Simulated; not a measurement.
# interstitial F in Ge: molecular dynamics, part 2 of 2

Aim: see whether the interstitial stays in its void or moves on. The start is relaxed first. Runs: 120 steps of 2 fs under a Nosé-Hoover thermostat at 900 K; 170 steps of 3 fs at constant energy, with velocities drawn for 1260 K. The host cell (diamond) has 16 atoms; the extra atom is the last.

DFT r2SCAN, plane waves, PAW, scalar-relativistic, no spin polarisation. The steps go on from the part before.

### Step 7. Frames from the trajectory

Positions (Å) and forces (eV/Å):

```xyz
17
Lattice="0.000 5.660 5.660 5.660 0.000 5.660 5.660 5.660 0.000" Properties=species:S:1:pos:R:3:forces:R:3 pbc="T T T" time_fs=40.0 T=290 dE=1.2712
Ge   -0.009    0.015    0.257   -0.495   -0.415   -1.867
Ge    1.412    1.348    1.483    0.569    1.315    0.598
Ge    2.741    2.877    0.072   -0.250   -0.460   -0.106
Ge    4.235    4.191    1.370   -0.577    0.130    2.006
Ge    2.885   -0.018    2.753    0.260   -0.688    0.739
Ge    4.292    1.313    4.308   -0.048   -0.800   -0.118
Ge    5.568    2.699    2.861    0.495    1.505   -0.018
Ge    7.105    4.254    4.257   -0.219   -0.390   -1.157
Ge    0.017    2.747    2.921   -1.157   -0.094   -0.225
Ge    1.216    4.253    4.337    1.025   -0.063    0.371
Ge    2.764    5.626    2.982   -0.741   -0.673   -1.651
Ge    3.987    7.090    4.270    1.961    0.246    0.467
Ge    2.801    2.665    5.522   -0.507    1.540    1.204
Ge    4.262    4.147    7.072    0.012   -0.389   -0.579
Ge    5.758    5.627    5.660   -1.861   -0.051   -0.148
Ge    6.948    7.108    7.040    1.435   -0.410    0.607
F     2.777    2.905    2.904    0.097   -0.303   -0.121
17
Lattice="0.000 5.660 5.660 5.660 0.000 5.660 5.660 5.660 0.000" Properties=species:S:1:pos:R:3:forces:R:3 pbc="T T T" time_fs=80.0 T=506 dE=0.8872
Ge   -0.026    0.020    0.185    0.513   -0.075    1.173
Ge    1.539    1.523    1.617   -0.483   -0.877    0.001
Ge    2.679    2.915    0.072    0.713    0.354   -0.742
Ge    4.169    4.229    1.590   -0.215    0.155   -1.059
Ge    2.999   -0.102    2.769   -0.245   -0.228   -0.451
Ge    4.348    1.171    4.289   -0.638    1.745   -0.353
Ge    5.615    2.848    2.853    0.471   -1.268    0.173
Ge    7.100    4.247    4.080   -0.240    0.306    0.981
Ge   -0.102    2.692    2.956    0.421    0.829   -0.140
Ge    1.240    4.275    4.420    0.041   -0.325   -0.951
Ge    2.630    5.549    2.820    0.344    1.122    1.115
Ge    4.102    7.127    4.359   -0.886   -0.971   -0.261
Ge    2.740    2.768    5.540    0.810   -0.830    0.206
Ge    4.292    4.009    6.957   -0.302    0.428    0.392
Ge    5.564    5.609    5.617    0.836    0.138   -0.016
Ge    7.066    7.072    7.066   -0.798   -0.107   -0.209
F     2.876    2.862    2.806   -0.340   -0.395    0.140
17
Lattice="0.000 5.660 5.660 5.660 0.000 5.660 5.660 5.660 0.000" Properties=species:S:1:pos:R:3:forces:R:3 pbc="T T T" time_fs=120.0 T=506 dE=0.9603
Ge    0.015    0.013    0.251   -0.473    0.018   -0.260
Ge    1.607    1.577    1.747   -0.357   -0.655   -1.043
Ge    2.724    2.991   -0.040    0.005   -0.537    0.571
Ge    4.090    4.275    1.663    1.040   -0.289   -1.146
Ge    3.066   -0.231    2.723   -0.685    0.758    0.003
Ge    4.314    1.303    4.236    0.430   -0.175    0.618
Ge    5.713    2.806    2.849   -0.854   -0.321   -0.370
Ge    7.067    4.303    4.069    0.189    0.196    0.808
Ge   -0.173    2.768    2.968    0.571   -0.434   -0.016
Ge    1.285    4.241    4.356   -0.424   -0.001    0.429
Ge    2.567    5.650    2.860    0.838    0.084    1.081
Ge    4.074    7.018    4.371   -0.973    0.614   -0.785
Ge    2.793    2.742    5.597   -0.321   -0.784   -0.706
Ge    4.285    3.953    6.916    0.299    0.717    0.700
Ge    5.507    5.594    5.587    1.408   -0.186    0.351
Ge    7.049    7.028    7.038   -1.011    0.255   -0.692
F     2.765    2.567    2.800    0.317    0.741    0.455
17
Lattice="0.000 5.660 5.660 5.660 0.000 5.660 5.660 5.660 0.000" Properties=species:S:1:pos:R:3:forces:R:3 pbc="T T T" time_fs=160.0 T=275 dE=1.5521
Ge    0.004    0.015    0.292    0.306    0.447   -0.950
Ge    1.612    1.521    1.701   -0.299    0.413   -0.675
Ge    2.783    2.976   -0.048   -0.431   -0.269    1.256
Ge    4.177    4.277    1.524   -0.336    0.136    0.685
Ge    3.001   -0.211    2.684   -0.073    1.006    0.903
Ge    4.345    1.407    4.270    0.296   -1.913   -0.085
Ge    5.674    2.709    2.787   -0.196    1.683    0.268
Ge    7.084    4.372    4.193    0.378   -1.462   -1.235
Ge   -0.126    2.772    2.967    0.106   -0.668   -0.058
Ge    1.255    4.207    4.363    0.134    0.043    0.908
Ge    2.603    5.741    3.040   -0.985   -1.724   -2.527
Ge    3.930    7.027    4.294    2.453    1.001    0.932
Ge    2.806    2.593    5.572   -0.550    1.496    0.559
Ge    4.309    4.015    6.984   -0.307   -0.340   -0.375
Ge    5.658    5.558    5.608   -2.004    0.188   -0.394
Ge    6.874    7.028    6.912    1.621   -0.027    1.390
F     2.747    2.653    2.987   -0.112   -0.011   -0.604
17
Lattice="0.000 5.660 5.660 5.660 0.000 5.660 5.660 5.660 0.000" Properties=species:S:1:pos:R:3:forces:R:3 pbc="T T T" time_fs=200.0 T=694 dE=0.8647
Ge    0.039    0.083    0.175    0.305   -0.581    0.648
Ge    1.525    1.498    1.513   -0.539   -0.576    0.800
Ge    2.782    2.907    0.149    0.473    0.480   -1.412
Ge    4.211    4.320    1.479   -0.652    0.641    0.356
Ge    2.925   -0.015    2.800    0.342   -0.740   -0.173
Ge    4.406    1.216    4.290   -1.065    1.616   -0.845
Ge    5.595    2.879    2.780    0.446   -0.908    0.588
Ge    7.140    4.201    4.141   -0.393    0.211    0.369
Ge   -0.038    2.671    2.950    0.131    1.088   -0.392
Ge    1.241    4.176    4.509    0.439    0.072   -1.349
Ge    2.556    5.588    2.855    0.787    0.279    0.776
Ge    4.121    7.156    4.317   -1.071   -1.287   -0.176
Ge    2.753    2.667    5.612    0.869   -0.203    0.197
Ge    4.270    4.048    7.020   -0.455    0.183    0.406
Ge    5.530    5.560    5.560    0.447   -0.025    0.008
Ge    6.936    7.002    7.014   -0.176   -0.053    0.214
F     2.736    2.853    2.895    0.112   -0.197   -0.016
17
Lattice="0.000 5.660 5.660 5.660 0.000 5.660 5.660 5.660 0.000" Properties=species:S:1:pos:R:3:forces:R:3 pbc="T T T" time_fs=240.0 T=557 dE=1.2586
Ge    0.089    0.053    0.105   -1.172   -0.697   -0.574
Ge    1.387    1.411    1.445    1.267    0.510    0.494
Ge    2.838    2.895    0.140    0.051   -0.499   -0.673
Ge    4.173    4.440    1.488    1.206   -1.052   -0.806
Ge    2.866    0.043    2.876   -0.738   -1.169   -0.701
Ge    4.323    1.285    4.217    0.047    1.405    0.891
Ge    5.566    2.917    2.856   -0.006   -0.989   -0.665
Ge    7.157    4.058    4.147   -0.137    1.506    0.867
Ge    0.043    2.749    2.880   -1.026    0.398    0.254
Ge    1.319    4.153    4.432    0.460   -0.117   -0.506
Ge    2.606    5.472    2.799   -0.169    1.470    1.844
Ge    4.180    7.093    4.295   -0.844   -0.064   -0.666
Ge    2.829    2.723    5.702   -0.174   -0.853   -0.034
Ge    4.158    4.121    7.129    0.544    0.454    0.104
Ge    5.446    5.533    5.522    1.472   -0.443    0.913
Ge    6.997    6.996    7.169   -0.807    0.387   -1.072
F     2.788    2.904    2.757    0.027   -0.246    0.331
```

Reading of run 1. Against a set 900 K the second half averages 503 K with a spread of 160 K (in equilibrium 17 atoms would scatter by about 184 K, over a far longer run); 69 meV/atom has gone into potential energy, and a thermostat that acts over some 200 fs has not made it up in 240 fs. The conserved energy strays from its start by at most 0.19 meV/atom, 0.3 % of the mean kinetic energy, so a step of 2 fs is short enough over this time. No atom gets farther than 0.45 Å from its start, with the drift of the whole removed, against a typical distance of 2.4 Å between sites at the start. The interstitial F17 strays up to 0.27 Å from where this run began and ends 0.27 Å from it (the host's drift taken out), so it has kept its site.

### Step 8. Run 2

170 steps of 3 fs at constant energy, with velocities drawn for 1260 K, starting from the last frame of an earlier run, with new velocities.

The input, input.yaml:

```yaml
accuracy: low
crystal:
  lattice:
    - [0.0, 5.66, 5.66]
    - [5.66, 0.0, 5.66]
    - [5.66, 5.66, 0.0]
  atoms:
    - { symbol: Ge, position: [0.00607794, 0.01249552, 0.0032494] }
    - { symbol: Ge, position: [0.12978465, 0.12557408, 0.11946454] }
    - { symbol: Ge, position: [0.01735529, 0.00730186, 0.49416794] }
    - { symbol: Ge, position: [0.15502607, 0.10779728, 0.62945868] }
    - { symbol: Ge, position: [0.00468474, 0.5034554, 0.00290409] }
    - { symbol: Ge, position: [0.10411201, 0.64089487, 0.12290221] }
    - { symbol: Ge, position: [0.01827936, 0.48624752, 0.49714801] }
    - { symbol: Ge, position: [0.09253497, 0.64005816, 0.62435932] }
    - { symbol: Ge, position: [0.49352701, 0.01537145, -0.00779652] }
    - { symbol: Ge, position: [0.64190959, 0.14119448, 0.09182085] }
    - { symbol: Ge, position: [0.50042594, -0.00588016, 0.46632187] }
    - { symbol: Ge, position: [0.63676188, 0.12211049, 0.61647403] }
    - { symbol: Ge, position: [0.49433063, 0.51316273, -0.01325331] }
    - { symbol: Ge, position: [0.62659124, 0.63301367, 0.10156873] }
    - { symbol: Ge, position: [0.49546556, 0.48007676, 0.48209767] }
    - { symbol: Ge, position: [0.63321142, 0.63344429, 0.60278232] }
    - { symbol: F, position: [0.25379126, 0.2333402, 0.25921549] }
basis:
  ecutwfc: 500.0
kpoints:
  mp_grid: { grid: [2, 2, 2] }
hamiltonian:
  xc: r2scan
  pseudopotentials: { kind: paw, paw: { folder: soft_1 } }
scf:
  occupations: { method: fermi_dirac, width: 0.05 }
  lower_state_search: "off"
md:
  timestep: 3.0
  n_steps: 170
  ensemble: nve
  temperature: 1260.0
  initial_velocities: maxwell_boltzmann
  seed: 333927
```

Started as:

```
$ dft run input.yaml --threads 4 --pin off --max-ram 10240MiB --backend cpu --events-out ev --progress --plain --runs-dir out
```

What it wrote, shortened:

```text
Warning: md: disabling space-group detection — thermal motion breaks the input geometry's symmetry, so no spatial operation reduces the k-mesh or symmetrises the density; time reversal is kept, so that k and −k are solved as one point where they differ and the mesh holds both, and exact [...]
settings of this run that can trade accuracy for cost: accuracy: low. Do not mix this run's numbers with those of runs without the same settings; the input reference describes each key
Warning: RAYON_NUM_THREADS=4 ignored (pool sized by the plan → 4); use --threads N
[...]
Pseudopotentials: kind: paw
[...]
md step    12: t =    36.00 fs  T =   739.2 K  F+E_penalty+E_count = -69650.97374259 eV  E_kin = 1.528785 eV  conserved = -69649.44495747 eV  (4 SCF iters)
[...]
md step    18: t =    54.00 fs  T =   870.2 K  F+E_penalty+E_count = -69651.24559713 eV  E_kin = 1.799759 eV  conserved = -69649.44583828 eV  (5 SCF iters)
[...]
md step    24: t =    72.00 fs  T =   997.2 K  F+E_penalty+E_count = -69651.50858457 eV  E_kin = 2.062330 eV  conserved = -69649.44625504 eV  (4 SCF iters)
md step    25: t =    75.00 fs  T =  1019.9 K  F+E_penalty+E_count = -69651.55596814 eV  E_kin = 2.109332 eV  conserved = -69649.44663604 eV  (4 SCF iters)
```

### Step 9. The output, continued: dynamics from the last frame of the run before

The log, continued, shortened:

```text
md step    26: t =    78.00 fs  T =  1036.8 K  F+E_penalty+E_count = -69651.59118531 eV  E_kin = 2.144217 eV  conserved = -69649.44696828 eV  (4 SCF iters)
[...]
md step    45: t =   135.00 fs  T =   917.6 K  F+E_penalty+E_count = -69651.34610281 eV  E_kin = 1.897748 eV  conserved = -69649.44835467 eV  (3 SCF iters)
[...]
  atom   7  Ge    -0.27599659    -1.47833592    -0.45932916
  atom   8  Ge     1.06242271     1.26319791     0.56601854
[...]
--- MD trajectory: 170 steps, t = 0.0 → 510.0 fs ---
  final state: T = 996.0 K   F+E_penalty+E_count = -69651.50492664 eV   E_kin = 2.059861 eV
  conserved energy: peak-to-peak 6.799e-3 eV (3.999e-4 eV/atom) over 510.0 fs
settings of this run that can trade accuracy for cost: accuracy: low. Do not mix this run's numbers with those of runs without the same settings; the input reference describes each key
```

It took 25 min on 4 threads of Arm Neoverse V2, shared host; peak memory 2.4 GiB.

### Step 10. The trajectory

The trajectory, every 9 steps (energies from step 0); msd is the mean square displacement from the start, the centre of mass held:

```csv
time (fs),T (K),potential energy change (meV/atom),total energy change (meV/atom),msd F (Å²),msd Ge (Å²)
0.0,1260,0.0,0.00,0.000,0.000
27.0,725,65.3,0.32,0.074,0.021
54.0,870,47.6,0.17,0.150,0.050
81.0,1045,26.2,0.09,0.070,0.069
108.0,678,71.1,0.29,0.034,0.082
135.0,918,41.7,0.03,0.057,0.075
162.0,968,35.6,0.08,0.029,0.073
189.0,851,50.0,0.21,0.052,0.073
216.0,900,44.1,0.25,0.135,0.061
243.0,1063,24.1,0.16,0.195,0.053
270.0,1205,6.7,-0.03,0.230,0.064
297.0,796,56.8,0.28,0.154,0.095
324.0,964,36.0,0.07,0.168,0.111
351.0,866,48.0,0.11,0.151,0.115
378.0,631,76.8,0.31,0.117,0.117
405.0,914,42.2,0.13,0.175,0.107
432.0,846,50.6,0.23,0.177,0.100
459.0,985,33.7,0.18,0.080,0.087
486.0,1050,25.7,0.07,0.146,0.071
510.0,996,32.3,0.22,0.208,0.061
```

time (fs), T (K) and a bar:
```
      0.0       1260 ##############################
     21.0        799 ########
     45.0        815 #########
     66.0        946 ###############
     90.0       1005 ##################
    111.0        651 #
    132.0        915 ##############
    156.0        931 ##############
    177.0        900 #############
    201.0        863 ###########
    222.0        961 ################
    243.0       1063 #####################
    267.0       1192 ###########################
    288.0        883 ############
    309.0        900 #############
    333.0        896 #############
    354.0        860 ###########
    378.0        631 
    399.0        877 ############
    420.0        887 ############
    444.0        877 ############
    465.0       1033 ###################
    489.0       1016 ##################
    510.0        996 #################
```

Pair distribution over the second half of the run:

```csv
r (Å),g Ge–Ge,g Ge–F
0.68,0.00,0.00
0.84,0.00,0.00
1.00,0.00,0.00
1.16,0.00,0.00
1.32,0.00,0.00
1.48,0.00,0.00
1.64,0.00,0.00
1.80,0.00,0.00
1.96,0.00,0.43
2.12,0.07,0.87
2.28,1.57,1.73
2.44,4.04,2.44
2.60,2.03,3.04
2.76,0.23,3.42
2.92,0.01,2.53
3.08,0.00,0.99
```

First peaks of g(r) that rise above 1 (not always the tallest), and, where a minimum follows, the mean number of second-named atoms round a first-named one up to the next minimum:

```csv
pair,peak (Å),height,minimum (Å),neighbours
Ge–Ge,2.44,4.0,-,-
Ge–F,2.76,3.4,-,-
```

Maxima of the velocity power spectrum (cm⁻¹, relative height; resolution about 130 cm⁻¹): 250 (100).

### Step 11. Frames from the trajectory

Extended XYZ, with forces in eV/Å:

```xyz
17
Lattice="0.000 5.660 5.660 5.660 0.000 5.660 5.660 5.660 0.000" Properties=species:S:1:pos:R:3:forces:R:3 pbc="T T T" time_fs=84.0 T=1044 dE=0.4486
Ge   -0.042    0.143    0.089   -0.025   -0.858    0.460
Ge    1.407    1.548    1.540    0.122    0.731   -1.525
Ge    2.970    2.895   -0.095   -1.733    0.710    0.996
Ge    4.201    4.226    1.510    0.313    0.657    0.416
Ge    2.875    0.172    2.693    1.278   -0.507    0.637
Ge    4.378    1.542    4.280   -0.531   -0.802   -0.596
Ge    5.788    2.750    2.756   -0.398    1.683    0.479
Ge    7.228    4.463    4.133    0.222   -2.267   -0.367
Ge   -0.203    2.654    2.919   -0.564    0.495    0.099
Ge    1.102    4.171    4.317    0.850   -0.040    0.484
Ge    2.708    5.588    3.091   -0.365   -0.448   -1.246
Ge    4.147    6.895    4.478    1.095   -0.593   -0.781
Ge    2.799    2.701    5.657   -2.030   -0.361   -0.671
Ge    4.024    4.071    7.026    1.025    0.444    1.540
Ge    5.720    5.274    5.740   -1.215    1.005   -0.073
Ge    6.906    6.887    7.027    1.850   -0.079    0.411
F     2.672    2.760    2.918    0.106    0.230   -0.260
17
Lattice="0.000 5.660 5.660 5.660 0.000 5.660 5.660 5.660 0.000" Properties=species:S:1:pos:R:3:forces:R:3 pbc="T T T" time_fs=171.0 T=949 dE=0.6454
Ge   -0.158    0.010    0.139    0.488    1.508   -0.120
Ge    1.401    1.597    1.331   -0.675   -0.924    1.107
Ge    2.827    2.923   -0.043    1.002   -0.989    0.149
Ge    4.271    4.188    1.467   -0.957    0.264    0.423
Ge    2.910    0.064    2.676   -0.424    0.821    0.438
Ge    4.254    1.481    4.282    0.259   -0.696   -0.868
Ge    5.701    2.937    2.878    0.575   -1.670   -0.147
Ge    7.300    4.190    4.095   -1.055    1.539    0.245
Ge   -0.253    2.704    2.955    1.123   -0.673   -0.449
Ge    1.003    4.210    4.389    0.998    0.356   -1.054
Ge    2.881    5.517    3.031   -1.577   -0.727   -1.023
Ge    4.160    6.840    4.372    1.048    0.892    1.630
Ge    2.681    2.853    5.363    0.051   -0.479    2.499
Ge    4.098    4.022    7.188   -0.190    0.457   -1.898
Ge    5.768    5.493    5.852   -0.625   -0.634   -0.945
Ge    7.109    6.881    7.218    0.342    1.399   -0.025
F     2.886    3.024    2.787   -0.383   -0.445    0.038
17
Lattice="0.000 5.660 5.660 5.660 0.000 5.660 5.660 5.660 0.000" Properties=species:S:1:pos:R:3:forces:R:3 pbc="T T T" time_fs=255.0 T=1064 dE=0.4095
Ge   -0.114    0.096    0.016   -0.503   -1.041   -0.249
Ge    1.363    1.293    1.429   -0.165    0.146    0.306
Ge    2.743    2.717    0.118    1.158    0.679   -0.859
Ge    4.212    4.224    1.537    0.634   -0.881   -1.225
Ge    2.802   -0.135    2.789   -0.962   -0.964   -0.298
Ge    4.009    1.300    4.131    0.990    1.414    1.208
Ge    5.671    2.768    2.960   -0.766    0.122   -0.276
Ge    6.995    4.237    4.354    1.163   -0.922   -0.354
Ge   -0.035    2.784    2.784    0.286    0.342    0.317
Ge    1.357    4.309    4.299   -1.243   -0.906    0.760
Ge    2.775    5.444    2.888    0.533    2.646   -0.170
Ge    4.420    7.029    4.321   -2.494    0.657   -0.828
Ge    2.724    2.783    5.723    1.994    1.569   -1.738
Ge    4.326    4.295    7.029   -1.204   -1.418    0.543
Ge    5.672    5.674    5.711    1.074    0.539    0.412
Ge    7.119    7.224    7.073   -1.097   -2.374    2.216
F     2.556    2.521    2.912    0.603    0.391    0.236
17
Lattice="0.000 5.660 5.660 5.660 0.000 5.660 5.660 5.660 0.000" Properties=species:S:1:pos:R:3:forces:R:3 pbc="T T T" time_fs=339.0 T=861 dE=0.8301
Ge   -0.153   -0.213   -0.111    0.857    1.474    0.138
Ge    1.347    1.181    1.493    0.085   -0.532   -0.531
Ge    2.901    2.645    0.103   -2.413    0.260    1.426
Ge    4.204    4.173    1.350    0.529   -0.056    0.906
Ge    2.621   -0.405    2.997    0.672    1.114   -0.638
Ge    4.012    1.351    4.167   -0.635   -0.568    0.966
Ge    5.496    2.707    2.940    0.536    1.104    0.457
Ge    6.909    4.023    4.523    0.021   -0.191   -0.573
Ge    0.195    2.879    2.832   -0.738    0.069   -0.864
Ge    1.495    4.293    4.235    0.566   -0.122    0.704
Ge    2.983    5.644    2.847   -1.115    1.017   -0.344
Ge    4.112    7.445    4.093    1.744   -2.193   -1.114
Ge    2.952    2.926    5.871   -1.750   -1.724   -1.352
Ge    4.279    4.296    7.073    1.219    1.113    1.158
Ge    5.636    5.817    5.534   -0.600    0.561    0.970
Ge    6.923    7.250    7.204    1.924   -1.321   -1.262
F     3.041    2.635    2.954   -0.902   -0.008   -0.047
17
Lattice="0.000 5.660 5.660 5.660 0.000 5.660 5.660 5.660 0.000" Properties=species:S:1:pos:R:3:forces:R:3 pbc="T T T" time_fs=426.0 T=860 dE=0.8317
Ge    0.014   -0.119   -0.131   -0.524   -0.423    0.936
Ge    1.271    1.056    1.502    0.482    1.110   -0.186
Ge    2.639    2.743    0.182    0.650   -0.660   -0.227
Ge    4.317    4.114    1.402   -0.730    0.514   -0.193
Ge    2.711   -0.205    3.037    0.065    0.794    0.327
Ge    4.123    1.352    4.447    0.540   -0.964   -1.746
Ge    5.533    2.696    2.935    0.478   -0.171    0.040
Ge    6.941    4.111    4.413   -0.718    0.048    0.030
Ge    0.211    3.014    2.631   -0.272   -1.151    1.253
Ge    1.568    4.199    4.327   -0.276    0.946   -1.838
Ge    2.934    5.879    2.671    0.142   -2.576    0.536
Ge    4.212    7.178    4.132   -0.014    1.761    0.239
Ge    2.928    2.884    5.664   -0.682    0.063    2.450
Ge    4.279    4.394    7.226   -0.839   -0.757   -0.854
Ge    5.412    5.809    5.646    0.974   -1.002   -0.471
Ge    6.962    6.919    7.091   -0.066    2.160   -0.466
F     2.501    2.594    2.864    0.791    0.308    0.168
17
Lattice="0.000 5.660 5.660 5.660 0.000 5.660 5.660 5.660 0.000" Properties=species:S:1:pos:R:3:forces:R:3 pbc="T T T" time_fs=510.0 T=996 dE=0.5497
Ge    0.055   -0.163    0.062    0.496    0.562    0.227
Ge    1.464    1.501    1.480   -1.430   -1.421    0.406
Ge    2.712    2.814   -0.037    0.255    0.319   -0.222
Ge    4.165    4.019    1.460    0.675    0.758   -0.378
Ge    2.788    0.108    3.014   -0.169   -0.431   -0.253
Ge    4.332    1.345    4.419   -0.190    0.353    0.147
Ge    5.714    2.802    2.836   -0.276   -1.478   -0.459
Ge    6.931    4.162    4.212    1.062    1.263    0.566
Ge   -0.177    2.751    2.957    1.990    1.562   -1.840
Ge    1.475    4.277    4.062   -1.259   -0.875    1.625
Ge    2.927    5.581    2.801    0.015    1.793   -0.801
Ge    4.213    7.128    4.296   -1.209   -1.838    0.718
Ge    2.600    2.737    5.694    2.755    2.187   -1.639
Ge    4.086    4.256    7.247   -0.398   -0.534   -0.682
Ge    5.486    5.514    5.644    0.495    0.652    0.879
Ge    7.096    7.109    7.012   -1.724   -2.736    1.857
F     3.213    2.908    2.923   -1.087   -0.137   -0.150
```

On run 2: The temperature starts at 1260 K and averages 916 K in the second half, where it ranges from 631 to 1205 K. The total energy strays from its start by at most 0.35 meV/atom, 0.3 % of the mean kinetic energy, which is good for a step of 3 fs. The farthest move is 0.57 Å, against a mean nearest distance of 2.4 Å at the start: no atom has changed site so far. The interstitial F17 strays up to 0.49 Å from where this run began and ends 0.46 Å from it (the host's drift taken out), so it has kept its site.

### Step 12. Results

This closing draws on all 2 parts.

| quantity | value |
| --- | --- |
| relaxation of the start | 7 moves, 0.758 eV lower |
| run 1: length | 120 steps of 2 fs |
| run 1: temperature, first and last step | 900 and 557 K |
| run 1: temperature, second half | mean 503 K, from 249 to 796 K |
| run 1: potential energy, second half | +69 meV/atom from this run's first step |
| run 1: largest change of the conserved energy | 0.19 meV/atom |
| run 1: mean square displacement, second half | Ge 0.043, F 0.029 Å² |
| run 2: length | 170 steps of 3 fs |
| run 2: temperature, first and last step | 1260 and 996 K |
| run 2: temperature, second half | mean 916 K, from 631 to 1205 K |
| run 2: potential energy, second half | +42 meV/atom from this run's first step |
| run 2: largest change of the total energy | 0.35 meV/atom |
| run 2: mean square displacement, second half | F 0.159, Ge 0.094 Å² |

**Reading.** Mean temperatures of the second halves: 503 K, 916 K. In the last run: the interstitial F17 strays up to 0.49 Å from where this run began and ends 0.46 Å from it (the host's drift taken out), so it has kept its site. A run of 510 fs with 17 atoms shows the motion but fixes no equilibrium value. The cell holds an odd number of electrons and spin is off, so an unpaired electron is smeared over both spins. Accuracy level and mesh were kept low to afford the steps.
